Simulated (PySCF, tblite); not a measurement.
# C₇H₅F₃O: changes of charge, electronic excitations, part 2 of 2

tblite 0.8.0 and PySCF 2.14.0. Atoms count from 0. Earlier steps stand in the parts before.

## 10. Optimising the geometry at PBE0-D3(BJ)/def2-SVP

This step treats C7H5F3O+ (doublet), labelled `FC(F)(F)O[C]1C=CC=C[CH+]1` (the label fixes atoms and charge, not where charge and spin sit).

What the job is given:

```
{"job": {"xc": "PBE0", "basis": "def2-SVP", "d3": "d3bj", "grid": 1, "kind": "geom"}, "charge": 1, "multiplicity": 2}
F      2.610534    -1.490819    -0.033312
C      2.678914    -0.210145     0.298481
F      2.556106    -0.123219     1.614676
F      3.825348     0.283716    -0.073811
O      1.684806     0.514015    -0.335473
C      0.391419     0.272347    -0.182583
C     -0.467711     1.139884    -0.937798
C     -1.825001     0.981957    -0.867361
C     -2.370317    -0.025316    -0.050186
C     -1.527976    -0.883593     0.693398
C     -0.164640    -0.746605     0.638647
H     -0.002993     1.900204    -1.548918
H     -2.479558     1.628392    -1.433481
H     -3.443696    -0.144436     0.014217
H     -1.966235    -1.654342     1.311144
H      0.467295    -1.408088     1.213795
```

The program printed:

```text
step   0  E = -643.05507531  max force = 0.026644
step   1  E = -643.05655803  max force = 0.010923
step   2  E = -643.05689544  max force = 0.006291
step   3  E = -643.05738620  max force = 0.002461
step   4  E = -643.05729267  max force = 0.003720
step   5  E = -643.05749491  max force = 0.000868
step   6  E = -643.05748046  max force = 0.001227
step   7  E = -643.05750642  max force = 0.000238
optimisation converged
```

It took 3.9 min on 1 thread of Arm Neoverse V1, shared host; peak memory 0.94 GiB.

Along the way: (the energy doesn't fall at every step)

| step | energy from step 0 (eV) | largest force component (eV/Å) |
| --- | --- | --- |
| 0 | 0.0000 | 1.3701 |
| 1 | -0.0403 | 0.5617 |
| 2 | -0.0495 | 0.3235 |
| 3 | -0.0629 | 0.1265 |
| 4 | -0.0603 | 0.1913 |
| 5 | -0.0658 | 0.0446 |
| 6 | -0.0654 | 0.0631 |
| 7 | -0.0662 | 0.0122 |

Distances of close pairs at the start and the end, largest changes first:

| bond | before (Å) | after (Å) | change (Å) |
| --- | --- | --- | --- |
| C1–O4 | 1.384 | 1.424 | +0.041 |
| O4–C5 | 1.325 | 1.310 | -0.014 |
| F0–C1 | 1.325 | 1.311 | -0.014 |
| C1–F2 | 1.325 | 1.311 | -0.014 |
| C6–H11 | 1.081 | 1.092 | +0.012 |
| C7–H12 | 1.080 | 1.092 | +0.012 |
| C9–H14 | 1.081 | 1.092 | +0.012 |
| C8–H13 | 1.082 | 1.093 | +0.011 |

The final coordinates are the input of the step that follows.

| at the end point | value |
| --- | --- |
| point group (found at 0.08 Å tolerance) | Cs |
| rotational constants (GHz, main isotopes) | 2.796, 0.685, 0.609 |
| ⟨S²⟩ | 0.768 |

## 11. Harmonic vibrations (C₇H₅F₃O+ (doublet), FC(F)(F)O[C]1C=CC=C[CH+]1): PBE0-D3(BJ)/def2-SVP

What the job is given:

```
{"job": {"xc": "PBE0", "basis": "def2-SVP", "d3": "d3bj", "grid": 2, "kind": "hessian"}, "charge": 1, "multiplicity": 2}
F      2.530986    -1.614224    -0.076806
C      2.686612    -0.346660     0.219682
F      2.586970    -0.172775     1.515380
F      3.807350     0.108481    -0.232561
O      1.670411     0.411478    -0.429238
C      0.388546     0.240772    -0.217889
C     -0.452159     1.119077    -0.984525
C     -1.812331     1.036178    -0.846213
C     -2.365356     0.088180     0.047676
C     -1.530264    -0.780463     0.805738
C     -0.166975    -0.718865     0.686485
H      0.032324     1.830136    -1.657522
H     -2.468613     1.694564    -1.418975
H     -3.450635     0.018786     0.160680
H     -1.984630    -1.502044     1.488310
H      0.474818    -1.382486     1.265937
```

The program printed:

```text
coarse grid: 15048 points
cycle   1  E = -642.7641982575  dE =  2.438e+00  |g| = 7.303e-01  |ddm| = 3.436e+00
cycle   2  E = -642.5930696218  dE =  1.711e-01  |g| = 1.042e+00  |ddm| = 1.279e+00
cycle   3  E = -642.9604010582  dE = -3.673e-01  |g| = 7.994e-02  |ddm| = 7.545e-01
cycle   4  E = -642.9613228336  dE = -9.218e-04  |g| = 6.709e-02  |ddm| = 1.367e-01
cycle   5  E = -642.9638567269  dE = -2.534e-03  |g| = 1.287e-02  |ddm| = 7.494e-02
cycle   6  E = -642.9639515684  dE = -9.484e-05  |g| = 4.770e-03  |ddm| = 1.711e-02
cycle   7  E = -642.9639725174  dE = -2.095e-05  |g| = 2.926e-03  |ddm| = 8.126e-03
cycle   8  E = -642.9639832591  dE = -1.074e-05  |g| = 1.295e-03  |ddm| = 5.980e-03
cycle   9  E = -642.9639861741  dE = -2.915e-06  |g| = 6.651e-04  |ddm| = 3.416e-03
final grid: 151336 points
cycle  10  E = -643.0575026013  dE = -3.312e-05  |g| = 7.708e-03  |ddm| = 3.000e-02
cycle  11  E = -643.0574584168  dE =  4.418e-05  |g| = 1.318e-02  |ddm| = 1.682e-02
cycle  12  E = -643.0575268539  dE = -6.844e-05  |g| = 1.281e-03  |ddm| = 1.091e-02
cycle  13  E = -643.0575276141  dE = -7.602e-07  |g| = 3.696e-04  |ddm| = 1.428e-03
cycle  14  E = -643.0575277023  dE = -8.825e-08  |g| = 1.695e-04  |ddm| = 5.014e-04
cycle  15  E = -643.0575277431  dE = -4.080e-08  |g| = 1.192e-04  |ddm| = 3.392e-04
cycle  16  E = -643.0575277717  dE = -2.856e-08  |g| = 5.471e-05  |ddm| = 3.554e-04
cycle  17  E = -643.0575277810  dE = -9.290e-09  |g| = 1.901e-05  |ddm| = 2.672e-04
cycle  18  E = -643.0575277820  dE = -1.042e-09  |g| = 1.072e-05  |ddm| = 8.700e-05
cycle  19  E = -643.0575277822  dE = -1.687e-10  |g| = 5.133e-06  |ddm| = 2.326e-05
cycle  20  E = -643.0575277823  dE = -1.241e-10  |g| = 5.253e-06  |ddm| = 2.558e-05
cycle  21  E = -643.0575277823  dE = -4.911e-11  |g| = 3.047e-06  |ddm| = 1.597e-05
converged SCF energy = -643.0575277823

mode    cm-1
  1      65.4
  2      68.9
  3     146.0
  4     189.4
  5     323.5
  6     349.3
  7     367.2
  8     413.3
  9     463.8
 10     533.3
 11     550.9
 12     620.4
 13     632.6
 14     633.9
 15     721.8
 16     789.1
 17     810.6
 18     829.7
 19     937.4
 20     952.0
 21     995.4
 22    1005.5
 23    1017.8
 24    1029.0
 25    1112.8
 26    1122.4
 27    1159.5
 28    1205.4
 29    1318.3
 30    1339.9
 31    1396.7
 32    1411.3
 33    1437.5
 34    1455.0
 35    1524.1
 36    1562.0
 37    1702.0
 38    3232.1
 39    3240.5
 40    3243.6
 41    3251.4
 42    3264.6
ZPE 289.646  H(298)-E 315.313  G(298)-E 198.437 kJ/mol  S 392.01 J/(mol K)
```

Run time: 39 min. Hardware: 1 thread of Arm Neoverse V1, shared host; peak memory 3.1 GiB.

Zero-point energy 289.65 kJ/mol (xTB gave 267.31).

## 12. Single point (C7H5F3O): wB97X-D3(BJ)/ma-def2-SVP

Geometry: PBE0-D3(BJ)/def2-SVP, that of another charge or spin state.

Settings changed since step 11:

```diff
@@ -1,2 +1,2 @@
-{"job": {"xc": "PBE0", "basis": "def2-SVP", "d3": "d3bj", "grid": 2, "kind": "hessian"}, "charge": 1, "multiplicity": 2}
+{"job": {"kind": "sp", "xc": "wB97X", "basis": "ma-def2-SVP", "d3": "d3bj", "grid": 2}, "charge": 0, "multiplicity": 1}
 F      2.530986    -1.614224    -0.076806
```

The program printed:

```text
coarse grid: 15048 points
cycle   1  E = -643.8814889027  dE =  2.628e+00  |g| = 1.060e+00  |ddm| = 1.027e+01
cycle   2  E = -643.9332953197  dE = -5.181e-02  |g| = 1.031e+00  |ddm| = 3.978e+00
cycle   3  E = -644.1024048815  dE = -1.691e-01  |g| = 6.558e-02  |ddm| = 2.047e+00
cycle   4  E = -644.1032171106  dE = -8.122e-04  |g| = 2.781e-02  |ddm| = 1.896e-01
cycle   5  E = -644.1033813759  dE = -1.643e-04  |g| = 6.407e-03  |ddm| = 7.419e-02
cycle   6  E = -644.1033907944  dE = -9.419e-06  |g| = 2.104e-03  |ddm| = 1.557e-02
final grid: 151336 points
cycle   7  E = -644.2010095722  dE = -3.500e-05  |g| = 7.189e-03  |ddm| = 9.611e-02
cycle   8  E = -644.2010086369  dE =  9.354e-07  |g| = 7.672e-03  |ddm| = 2.066e-02
cycle   9  E = -644.2010182053  dE = -9.568e-06  |g| = 4.701e-04  |ddm| = 9.886e-03
cycle  10  E = -644.2010182499  dE = -4.464e-08  |g| = 1.897e-04  |ddm| = 1.495e-03
cycle  11  E = -644.2010182594  dE = -9.446e-09  |g| = 6.594e-05  |ddm| = 5.630e-04
converged SCF energy = -644.2010182594
```

Run time: 18 s. Hardware: 1 thread of Arm Neoverse V1, shared host; peak memory 1.1 GiB.

## 13. Single point (C₇H₅F₃O+ (doublet), FC(F)(F)O[C]1C=CC=C[CH+]1): wB97X-D3(BJ)/ma-def2-SVP

Geometry: PBE0-D3(BJ)/def2-SVP.

Settings changed since step 12:

```diff
@@ -1,2 +1,2 @@
-{"job": {"kind": "sp", "xc": "wB97X", "basis": "ma-def2-SVP", "d3": "d3bj", "grid": 2}, "charge": 0, "multiplicity": 1}
+{"job": {"kind": "sp", "xc": "wB97X", "basis": "ma-def2-SVP", "d3": "d3bj", "grid": 2}, "charge": 1, "multiplicity": 2}
 F      2.530986    -1.614224    -0.076806
```

The program printed:

```text
final grid: 151336 points
cycle   1  E = -643.8711476992  dE = -2.365e-02  |g| = 1.581e-01  |ddm| = 1.016e+00
cycle   2  E = -643.8771283126  dE = -5.981e-03  |g| = 1.197e-01  |ddm| = 5.261e-01
cycle   3  E = -643.8834009477  dE = -6.273e-03  |g| = 1.869e-02  |ddm| = 2.171e-01
cycle   4  E = -643.8836101647  dE = -2.092e-04  |g| = 7.170e-03  |ddm| = 3.004e-02
cycle   5  E = -643.8837120658  dE = -1.019e-04  |g| = 3.821e-03  |ddm| = 2.424e-02
cycle   6  E = -643.8837491619  dE = -3.710e-05  |g| = 1.825e-03  |ddm| = 1.312e-02
cycle   7  E = -643.8837611421  dE = -1.198e-05  |g| = 1.113e-03  |ddm| = 8.105e-03
cycle   8  E = -643.8837654181  dE = -4.276e-06  |g| = 6.203e-04  |ddm| = 5.144e-03
cycle   9  E = -643.8837670346  dE = -1.617e-06  |g| = 3.101e-04  |ddm| = 3.478e-03
cycle  10  E = -643.8837673496  dE = -3.150e-07  |g| = 1.445e-04  |ddm| = 1.673e-03
cycle  11  E = -643.8837674182  dE = -6.852e-08  |g| = 5.842e-05  |ddm| = 9.317e-04
cycle  12  E = -643.8837674284  dE = -1.023e-08  |g| = 3.709e-05  |ddm| = 2.522e-04
cycle  13  E = -643.8837674329  dE = -4.542e-09  |g| = 2.118e-05  |ddm| = 1.640e-04
converged SCF energy = -643.8837674329
```

Wall time 43 s (1 thread of Arm Neoverse V1, shared host); peak memory 1.3 GiB.

## 14. Single point (C7H5F3O): wB97X-D3(BJ)/ma-def2-SVP in dichloromethane

Geometry: PBE0-D3(BJ)/def2-SVP.

What the job is given:

```
{"job": {"kind": "sp", "xc": "wB97X", "basis": "ma-def2-SVP", "d3": "d3bj", "grid": 2, "solvent": "dichloromethane"}, "charge": 0, "multiplicity": 1}
F      2.477502    -0.772293     1.390689
C      2.599794     0.058450     0.353435
F      2.417896     1.294823     0.817799
F      3.825618    -0.039857    -0.121645
O      1.746128    -0.241070    -0.641735
C      0.386455    -0.136368    -0.379780
C     -0.277774     1.030644    -0.742320
C     -1.650246     1.122456    -0.522065
C     -2.342289     0.057601     0.053992
C     -1.661520    -1.106910     0.407348
C     -0.289000    -1.210872     0.190229
H      0.287073     1.848597    -1.192141
H     -2.181527     2.034550    -0.803009
H     -3.418115     0.134568     0.225743
H     -2.202009    -1.944394     0.854220
H      0.263506    -2.113862     0.453498
```

The program printed:

```text
final grid: 151336 points
cycle   1  E = -644.2214953473  dE = -3.457e-04  |g| = 1.058e-02  |ddm| = 6.898e-01
cycle   2  E = -644.2215301995  dE = -3.485e-05  |g| = 6.163e-03  |ddm| = 1.742e-01
cycle   3  E = -644.2215403978  dE = -1.020e-05  |g| = 1.768e-03  |ddm| = 2.218e-02
cycle   4  E = -644.2215417786  dE = -1.381e-06  |g| = 7.318e-04  |ddm| = 2.292e-02
cycle   5  E = -644.2215419531  dE = -1.745e-07  |g| = 1.233e-04  |ddm| = 4.375e-03
cycle   6  E = -644.2215419608  dE = -7.733e-09  |g| = 5.665e-05  |ddm| = 8.360e-04
converged SCF energy = -644.2215419608
```

Run time: 16 s. Hardware: 1 thread of Arm Neoverse V1, shared host; peak memory 1.3 GiB.

## 15. Single point (C7H5F3O+ (doublet), FC(F)(F)O[C]1C=CC=C[CH+]1): wB97X-D3(BJ)/ma-def2-SVP in dichloromethane

Geometry: PBE0-D3(BJ)/def2-SVP.

What the job is given:

```
{"job": {"kind": "sp", "xc": "wB97X", "basis": "ma-def2-SVP", "d3": "d3bj", "grid": 2, "solvent": "dichloromethane"}, "charge": 1, "multiplicity": 2}
F      2.530986    -1.614224    -0.076806
C      2.686612    -0.346660     0.219682
F      2.586970    -0.172775     1.515380
F      3.807350     0.108481    -0.232561
O      1.670411     0.411478    -0.429238
C      0.388546     0.240772    -0.217889
C     -0.452159     1.119077    -0.984525
C     -1.812331     1.036178    -0.846213
C     -2.365356     0.088180     0.047676
C     -1.530264    -0.780463     0.805738
C     -0.166975    -0.718865     0.686485
H      0.032324     1.830136    -1.657522
H     -2.468613     1.694564    -1.418975
H     -3.450635     0.018786     0.160680
H     -1.984630    -1.502044     1.488310
H      0.474818    -1.382486     1.265937
```

The program printed:

```text
final grid: 151336 points
cycle   1  E = -643.9593737199  dE = -6.088e-04  |g| = 1.043e-02  |ddm| = 5.702e-01
cycle   2  E = -643.9594336198  dE = -5.990e-05  |g| = 7.987e-03  |ddm| = 1.018e-01
cycle   3  E = -643.9594600645  dE = -2.644e-05  |g| = 2.156e-03  |ddm| = 1.578e-02
cycle   4  E = -643.9594686582  dE = -8.594e-06  |g| = 9.992e-04  |ddm| = 1.547e-02
cycle   5  E = -643.9594713765  dE = -2.718e-06  |g| = 6.121e-04  |ddm| = 3.908e-03
cycle   6  E = -643.9594728552  dE = -1.479e-06  |g| = 3.693e-04  |ddm| = 2.934e-03
cycle   7  E = -643.9594734464  dE = -5.912e-07  |g| = 1.959e-04  |ddm| = 2.002e-03
cycle   8  E = -643.9594736251  dE = -1.788e-07  |g| = 1.272e-04  |ddm| = 1.004e-03
cycle   9  E = -643.9594737193  dE = -9.419e-08  |g| = 7.047e-05  |ddm| = 8.448e-04
cycle  10  E = -643.9594737436  dE = -2.425e-08  |g| = 4.013e-05  |ddm| = 4.329e-04
cycle  11  E = -643.9594737511  dE = -7.541e-09  |g| = 2.829e-05  |ddm| = 2.023e-04
converged SCF energy = -643.9594737511
```

Run time: 38 s. Hardware: 1 thread of Arm Neoverse V1, shared host; peak memory 1.3 GiB.

## 16. Changes of charge: wB97X-D3(BJ)/ma-def2-SVP

This step combines the energies above: geometries from PBE0-D3(BJ)/def2-SVP, zero-point and thermal terms from PBE0-D3(BJ)/def2-SVP.

What the job is given:

```
{"job": {"kind": "rx", "dirs": [1], "geom": {"xc": "PBE0", "basis": "def2-SVP", "d3": "d3bj", "grid": 1}, "hess": 1, "level": {"xc": "wB97X", "basis": "ma-def2-SVP", "d3": "d3bj", "solvents": ["dichloromethane"]}}, "charge": 0, "multiplicity": 1}
F      2.477502    -0.772293     1.390689
C      2.599794     0.058450     0.353435
F      2.417896     1.294823     0.817799
F      3.825618    -0.039857    -0.121645
O      1.746128    -0.241070    -0.641735
C      0.386455    -0.136368    -0.379780
C     -0.277774     1.030644    -0.742320
C     -1.650246     1.122456    -0.522065
C     -2.342289     0.057601     0.053992
C     -1.661520    -1.106910     0.407348
C     -0.289000    -1.210872     0.190229
H      0.287073     1.848597    -1.192141
H     -2.181527     2.034550    -0.803009
H     -3.418115     0.134568     0.225743
H     -2.202009    -1.944394     0.854220
H      0.263506    -2.113862     0.453498
```

Output (the driver's rows laid out field by field):

```text
ionisation and electron attachment, wB97X-D3(BJ)/ma-def2-SVP // PBE0-D3(BJ)/def2-SVP

row 1
  change                  oxidation
  charge                  1
  multiplicity            2
  vertical_ev             9.7476
  vertical_s2             0.769
  formula                 C7H5F3O
  smiles                  FC(F)(F)O[C]1C=CC=C[CH+]1
  kept                    yes
  pieces                  1
  point_group             Cs
  adiabatic_electronic_ev 9.06
  adiabatic_ev            9.0366
  free_energy_ev          9.0214
  s2                      0.775
  bonds_moved             1 4 1.345 1.424; 4 5 1.389 1.31; 5 6 1.391 1.437; 5 10 1.391 1.431
  spin_on                 8 C 0.44; 5 C 0.255; 6 C 0.169; 4 O 0.164
  charge_moved            5 C 0.159; 8 C 0.152; 4 O 0.111
  vertical_back_ev        8.6328
  relaxation_parent_ev    0.4272
  relaxation_ion_ev       0.6876
  reorganisation_ev       1.1148
  solution                solvent dichloromethane, absolute_potential_v 7.0926, solvation_parent_kj -12.67, solvation_ion_kj -198.77
```

It took 68 min on 1 thread of Arm Neoverse V1, shared host; peak memory 1.3 GiB.

Energy taken up on oxidation, or given off on reduction (eV; adiabatic with zero-point energy):

| change | product | vertical | adiabatic | free energy | reorganisation | ⟨S²⟩ |
| --- | --- | --- | --- | --- | --- | --- |
| oxidation (multiplicity 2) | FC(F)(F)O[C]1C=CC=C[CH+]1 | 9.75 | 9.04 | 9.02 | 1.11 | 0.78 |

On oxidation to multiplicity 2 charge changes most on C5 (+0.16 e), C8 (+0.15 e), O4 (+0.11 e); the spin sits on C8 (0.44), C5 (0.26), C6 (0.17); the bond C1–O4 goes from 1.345 to 1.424 Å; the absolute potential is 7.09 V in dichloromethane.

## 17. Electronic excitations: TDDFT B3LYP/def2-SVPD

Settings changed since step 16:

```diff
@@ -1,2 +1,2 @@
-{"job": {"kind": "rx", "dirs": [1], "geom": {"xc": "PBE0", "basis": "def2-SVP", "d3": "d3bj", "grid": 1}, "hess": 1, "level": {"xc": "wB97X", "basis": "ma-def2-SVP", "d3": "d3bj", "solvents": ["dichloromethane"]}}, "charge": 0, "multiplicity": 1}
+{"job": {"kind": "uv", "xc": "B3LYP", "basis": "def2-SVPD", "nstates": 6, "ntriplets": 0}, "charge": 0, "multiplicity": 1}
 F      2.477502    -0.772293     1.390689
```

Level: TDDFT B3LYP/def2-SVPD, vertical, gas phase, core orbitals frozen in the response.

The program printed:

```text
coarse grid: 15048 points
cycle   1  E = -643.7684617307  dE =  2.036e+00  |g| = 1.043e+00  |ddm| = 1.770e+01
cycle   2  E = -643.5545253584  dE =  2.139e-01  |g| = 1.563e+00  |ddm| = 5.576e+00
cycle   3  E = -643.9646914940  dE = -4.102e-01  |g| = 8.568e-02  |ddm| = 2.264e+00
cycle   4  E = -643.9650527057  dE = -3.612e-04  |g| = 7.674e-02  |ddm| = 6.251e-01
cycle   5  E = -643.9665789534  dE = -1.526e-03  |g| = 1.498e-02  |ddm| = 2.803e-01
cycle   6  E = -643.9666336866  dE = -5.473e-05  |g| = 4.291e-03  |ddm| = 8.639e-02
cycle   7  E = -643.9666382855  dE = -4.599e-06  |g| = 5.927e-04  |ddm| = 2.150e-02
final grid: 151336 points
cycle   8  E = -644.0718896600  dE = -5.745e-05  |g| = 6.273e-03  |ddm| = 2.532e-01
cycle   9  E = -644.0718846967  dE =  4.963e-06  |g| = 8.178e-03  |ddm| = 7.318e-02
cycle  10  E = -644.0718978130  dE = -1.312e-05  |g| = 5.104e-04  |ddm| = 4.085e-02
cycle  11  E = -644.0718978551  dE = -4.208e-08  |g| = 2.302e-04  |ddm| = 1.736e-03
cycle  12  E = -644.0718978656  dE = -1.051e-08  |g| = 7.150e-05  |ddm| = 1.514e-03
cycle  13  E = -644.0718978667  dE = -1.029e-09  |g| = 3.573e-05  |ddm| = 2.490e-04
cycle  14  E = -644.0718978670  dE = -3.392e-10  |g| = 3.378e-06  |ddm| = 1.374e-04
converged SCF energy = -644.0718978670

Static polarisability (au): isotropic 85.999, principal 57.203 92.091 108.704

Singlet excitations
state   eV       nm        f      main configurations
  1   5.3917    230.0   0.00040   H->L 0.56, H-1->L+1 0.44
  2   6.0837    203.8   0.00655   H->L+1 0.57, H-1->L 0.42
  3   6.9324    178.8   0.04030   H->L+2 0.93
  4   7.0146    176.8   0.62642   H-1->L 0.49, H->L+1 0.36
  5   7.0175    176.7   0.49109   H-1->L+1 0.49, H->L 0.38
  6   7.0707    175.3   0.02449   H-1->L+2 0.94
```

It took 63 s on 1 thread of Arm Neoverse V1, shared host; peak memory 1.2 GiB.

The orbitals next to the gap, with their largest atomic shares:

| orbital | eV | atoms |
| --- | --- | --- |
| HOMO−3 | -10.40 | C8 16 %, C7 14 %, C9 13 % |
| HOMO−2 | -9.46 | O4 41 %, C5 11 %, C10 8 % |
| HOMO−1 | -7.61 | C6 20 %, C10 20 %, C9 20 % |
| HOMO | -7.46 | C8 24 %, C5 22 %, C7 10 % |
| LUMO | -0.94 | C9 19 %, C7 19 %, C6 18 % |
| LUMO+1 | -0.90 | C8 22 %, C5 21 %, C7 11 % |
| LUMO+2 | 0.37 | C8 11 %, C7 10 %, C9 10 % |

With each of the 6 states as a Gaussian band of 0.4 eV half-width at 1/e, the curve within the window shown has maxima at 177 nm (ε 48,000) L/(mol cm). Beyond the last state computed it falls off for lack of states. The curve at chosen wavelengths:

```tsv
nm	ε (L/mol/cm)
168	21656
172	38589
175	46655
179	45124
182	36333
186	21738
190	10411
193	5321
197	1980
200	963
204	455
208	286
211	217
215	148
218	107
222	67
226	43
229	32
233	22
236	18
240	13
244	9
247	7
251	4
254	3
258	2
```

Ground-state properties from the same run:

| property | computed |
| --- | --- |
| dipole moment (D) | 2.51 |
| polarisability (Å³) | 12.74 |
| HOMO–LUMO gap (eV) | 6.52 |
| −ε(HOMO) (eV) | 7.46 |

## 18. Spectra of the species

Settings changed since step 17:

```diff
@@ -1,2 +1,2 @@
-{"job": {"kind": "uv", "xc": "B3LYP", "basis": "def2-SVPD", "nstates": 6, "ntriplets": 0}, "charge": 0, "multiplicity": 1}
+{"job": {"kind": "rx", "dirs": [1], "geom": {"xc": "PBE0", "basis": "def2-SVP", "d3": "d3bj", "grid": 1}, "hess": 1, "level": {"xc": "wB97X", "basis": "ma-def2-SVP", "d3": "d3bj", "solvents": ["dichloromethane"]}, "spectra": true}, "charge": 0, "multiplicity": 1}
 F      2.477502    -0.772293     1.390689
```

The program printed:

```text
uv FC(F)(F)Oc1ccccc1 +0: TDDFT B3LYP/def2-SVPD, vertical, gas phase, core orbitals frozen in the response
```

It took 63 s on 1 thread of Arm Neoverse V1, shared host; peak memory 1.2 GiB.

This step only lists the spectra that were run on the species above.

## 19. Outcome

What follows sums up all 2 parts.

```
                                    quantity                                value
   strongest single infrared mode (GFN2-xTB)                1223 cm⁻¹, 799 km/mol
                zero-point energy (GFN2-xTB)                        65.8 kcal/mol
                                 point group                                   C1
        rotational constants (main isotopes)                 2.73, 0.70, 0.63 GHz
ionisation energy (wB97X-D3(BJ)/ma-def2-SVP)  vertical 9.75 eV, adiabatic 9.04 eV
            lowest singlet (B3LYP/def2-SVPD)          5.39 eV (230 nm), f = 0.000
    brightest single state of those computed          state 4, 7.01 eV, f = 0.626
```

In words: All 42 modes are real, so the xTB geometry is a minimum. The strongest single mode, at 1223 cm⁻¹, moves mainly C1. Unscaled tight-binding wavenumbers are off by several per cent, some by more. Its intensities can rank the bands wrongly. The optimisation took 9 steps and gained 0.087 eV; among the close pairs (by a distance rule), O4–C5 changed most, from 1.421 to 1.389 Å (PBE0/def2-SVP). At wB97X-D3(BJ)/ma-def2-SVP, relaxation with the zero-point term after oxidation moves the energy taken up from 9.75 eV (vertical) to 9.04 eV (adiabatic, with zero-point energy). The lowest singlet, at 5.39 eV, is HOMO→LUMO 0.56, HOMO−1→LUMO+1 0.44 and is dark; of the 6 states computed, the strongest absorption comes from states 4 to 5 together at 7.01 eV.
